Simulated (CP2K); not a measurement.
# AM1 run of C2H9AlN− ([Al(NMe2)H3]-)

Aim: the vertical singlet–triplet gap of C2H9AlN− ([Al(NMe2)H3]-) at AM1, from 2 runs. 

Program for the calculation: CP2K 2026.2.

4 further runs of the same task are left out: 1 that didn't finish, 3 set aside as unsound or not needed.

## 1. The molecule

C2H9AlN− has 13 atoms, charge -1, and is taken as a singlet. As SMILES, `[H][Al-]([H])([H])[N](C)C`. The shape comes from GFN2-xTB, which is rough for such elements, and wasn't checked as a minimum.

Bond lengths: Al1–N2 1.861 Å, N2–C3 1.431 Å, N2–C4 1.431 Å, C3–H5 1.108 Å, C3–H6 1.089 Å, C3–H7 1.108 Å, C4–H8 1.090 Å, C4–H9 1.108 Å, C4–H10 1.108 Å, Al1–H11 1.619 Å, Al1–H12 1.620 Å, Al1–H13 1.621 Å. Some angles: Al1–N2–C3 124.3°, Al1–N2–C4 123.6°, C3–N2–C4 112.1°, N2–Al1–H11 106.6°, N2–Al1–H12 106.8°, N2–Al1–H13 110.1°, N2–C3–H5 112.3°, N2–C3–H6 108.0°, N2–C3–H7 112.6°, N2–C4–H8 108.1°.

## 2. The energy at AM1

File qs.inp:

```
&GLOBAL
 PROJECT qs
 RUN_TYPE ENERGY
 PRINT_LEVEL MEDIUM
&END GLOBAL

&FORCE_EVAL
 METHOD Quickstep
 &DFT
  CHARGE -1
  &QS
   METHOD AM1
   EPS_DEFAULT 1.0E-10
   &SE
    &COULOMB
     CUTOFF [angstrom] 50
     RC_RANGE [angstrom] 0
    &END COULOMB
    &EXCHANGE
     CUTOFF [angstrom] 50
     RC_RANGE [angstrom] 0
    &END EXCHANGE
   &END SE
  &END QS
  &POISSON
   PERIODIC NONE
   POISSON_SOLVER ANALYTIC
  &END POISSON
  &SCF
   SCF_GUESS ATOMIC
   EPS_SCF 1.0E-07
   MAX_SCF 150
   ADDED_MOS 4
   &DIAGONALIZATION
    ALGORITHM STANDARD
   &END DIAGONALIZATION
   &MIXING
    METHOD DIRECT_P_MIXING
    ALPHA 0.4
   &END MIXING
  &END SCF
  &PRINT
   &MOMENTS
    PERIODIC F
    REFERENCE COM
    MAX_MOMENT 1
   &END MOMENTS
   &MO ON
    ENERGIES T
    OCCUPATION_NUMBERS T
    NDIGITS 6
    &EACH
     QS_SCF 0
    &END EACH
    ADD_LAST NUMERIC
   &END MO
   &HIRSHFELD OFF
   &END HIRSHFELD
  &END PRINT
 &END DFT
 &SUBSYS
  &CELL
   ABC 15.6 14.7 15.9
   PERIODIC NONE
  &END CELL
  &COORD
   UNIT bohr
   Al    -0.0149099    -0.0233570    -3.3361036
   N      0.0156469     0.0147021     0.1804122
   C      1.9884643    -1.0434879     1.6978055
   C     -1.9731953     1.0599285     1.6847664
   H      2.8543935     0.3700651     2.9759218
   H      3.4458211    -1.7656656     0.4356008
   H      1.3173848    -2.6157400     2.9076649
   H     -3.3804933     1.8643849     0.4146626
   H     -2.9090633    -0.3741280     2.8906385
   H     -1.2936876     2.5703866     2.9654338
   H      2.9092712    -0.0567674    -4.2368794
   H     -1.4748934     2.5123153    -4.2333834
   H     -1.4847389    -2.5126176    -4.3465780
  &END COORD
  &TOPOLOGY
   &CENTER_COORDINATES
   &END CENTER_COORDINATES
  &END TOPOLOGY
 &END SUBSYS
&END FORCE_EVAL
```

Run with:

```bash
$ OMP_NUM_THREADS=1 cp2k.psmp -i qs.inp > qs.out 2>&1
```

The program printed:

```text
CP2K| version string:                                       CP2K version 2026.2
[...]
 GLOBAL| Method name                                                        CP2K
[...]
 GLOBAL| Run type                                                         ENERGY
[...]
                             - Atoms:                                         13
[...]
                             - Spherical basis functions:                     25
[...]
 Number of electrons:                                                         26
[...]
     1 P_Mix/Diag. 0.40E+00    0.0     0.73486894       -16.4974110256 -1.65E+01
[...]
    19 DIIS/Diag.  0.74E-07    0.0     0.00000008       -23.4454153889 -2.42E-13
  *** SCF run converged in    19 steps ***
  Core-core repulsion energy [eV]:                           1608.90671212645248
  Core Hamiltonian energy [eV]:                              -973.82947396635120
  Two-electron integral energy [eV]:                        -2546.11887196776752
  Electronic energy [eV]:                                   -2246.88890995023485
  Total energy [eV]:                                         -637.98219782378260
  Atomic reference energy [eV]:                               636.53033455702632
  Heat of formation [kcal/mol]:                               -33.48076496108676
[...]
 SE_DIPOLE| Moment [Debye]         -0.06589044      -0.08407188      -4.93843910
 SE_DIPOLE| Derivative [a.u.]       0.00000000       0.00000000       0.00000000
 ENERGY| Total FORCE_EVAL ( QS ) energy [hartree]            -23.445415388900464
[...]
```

Run time: 0.3 s. Hardware: 1 thread of Arm Neoverse V1, shared host.

## 3. The triplet at the same level

File calc.inp:

```
&FORCE_EVAL
    METHOD Quickstep
    &DFT
        CHARGE -1
        MULTIPLICITY 3
        SPIN_POLARIZED T
        &QS
            METHOD AM1
            EPS_DEFAULT 1.0E-10
            &SE
                &COULOMB
                    CUTOFF [angstrom] 50
                    RC_RANGE [angstrom] 0
                &END COULOMB
                &EXCHANGE
                    CUTOFF [angstrom] 50
                    RC_RANGE [angstrom] 0
                &END EXCHANGE
            &END SE
        &END QS
        &POISSON
            PERIODIC NONE
            POISSON_SOLVER ANALYTIC
        &END POISSON
        &SCF
            SCF_GUESS ATOMIC
            EPS_SCF 1.0E-07
            MAX_SCF 100
            &DIAGONALIZATION
                ALGORITHM STANDARD
            &END DIAGONALIZATION
            &MIXING
                METHOD DIRECT_P_MIXING
                ALPHA 0.4
            &END MIXING
        &END SCF
        &PRINT
            &MOMENTS
                PERIODIC F
                REFERENCE COM
                MAX_MOMENT 1
            &END MOMENTS
            &MO ON
                ENERGIES T
                OCCUPATION_NUMBERS T
                NDIGITS 6
                &EACH
                    QS_SCF 0
                &END EACH
                ADD_LAST NUMERIC
            &END MO
            &HIRSHFELD OFF
            &END HIRSHFELD
        &END PRINT
    &END DFT
    &SUBSYS
        &CELL
            ABC 15.6 14.7 15.9
            PERIODIC NONE
        &END CELL
        &COORD
            UNIT bohr
            Al    -0.0149099    -0.0233570    -3.3361036
            N      0.0156469     0.0147021     0.1804122
            C      1.9884643    -1.0434879     1.6978055
            C     -1.9731953     1.0599285     1.6847664
            H      2.8543935     0.3700651     2.9759218
            H      3.4458211    -1.7656656     0.4356008
            H      1.3173848    -2.6157400     2.9076649
            H     -3.3804933     1.8643849     0.4146626
            H     -2.9090633    -0.3741280     2.8906385
            H     -1.2936876     2.5703866     2.9654338
            H      2.9092712    -0.0567674    -4.2368794
            H     -1.4748934     2.5123153    -4.2333834
            H     -1.4847389    -2.5126176    -4.3465780
        &END COORD
        &TOPOLOGY
            &CENTER_COORDINATES
            &END CENTER_COORDINATES
        &END TOPOLOGY
    &END SUBSYS
&END FORCE_EVAL

&GLOBAL
    PROJECT calc
    RUN_TYPE ENERGY
    PRINT_LEVEL MEDIUM
&END GLOBAL
```

Run with:

```bash
$ OMP_NUM_THREADS=1 cp2k.psmp calc.inp > calc.out
```

The program printed:

```text
CP2K| version string:                                       CP2K version 2026.2
[...]
 GLOBAL| Method name                                                        CP2K
[...]
 GLOBAL| Run type                                                         ENERGY
[...]
                             - Atoms:                                         13
[...]
                             - Spherical basis functions:                     25
[...]
 Number of electrons:                                                         14
[...]
     1 P_Mix/Diag. 0.40E+00    0.0     0.56733057       -16.4974110256 -1.65E+01
[...]
    29 DIIS/Diag.  0.92E-07    0.0     0.00000009       -23.3725793663 -1.71E-13
  *** SCF run converged in    29 steps ***
  Core-core repulsion energy [eV]:                           1608.90671212645248
  Core Hamiltonian energy [eV]:                              -963.10404554399452
  Two-electron integral energy [eV]:                        -2563.60579087072529
  Electronic energy [eV]:                                   -2244.90694097935693
  Total energy [eV]:                                         -636.00022885290480
  Atomic reference energy [eV]:                               636.53033455702632
  Heat of formation [kcal/mol]:                                12.22452891440380
[...]
 SE_DIPOLE| Moment [Debye]          0.02530519       0.02089914      -7.01540971
 SE_DIPOLE| Derivative [a.u.]       0.00000000       0.00000000       0.00000000
 ENERGY| Total FORCE_EVAL ( QS ) energy [hartree]            -23.372579366251792
[...]
```

Run time: 0.34 s. Hardware: 1 thread of Arm Neoverse V1, shared host.

## 4. Summary of results

At AM1:

| quantity | value |
| --- | --- |
| singlet: total energy | -23.44542 Eh |
| singlet: HOMO energy | -3.19 eV |
| singlet: LUMO energy | 6.96 eV |
| singlet: HOMO–LUMO gap | 10.15 eV |
| singlet: heat of formation | -33.5 kcal/mol |
| triplet: total energy | -23.37258 Eh |
| triplet: HOMO energy (highest over α and β) | -0.91 eV |
| triplet: heat of formation | 12.2 kcal/mol |
| vertical energy of the triplet above the singlet | 1.982 eV |

**Reading.** At this shape the triplet lies 1.98 eV (46 kcal/mol) above the singlet.
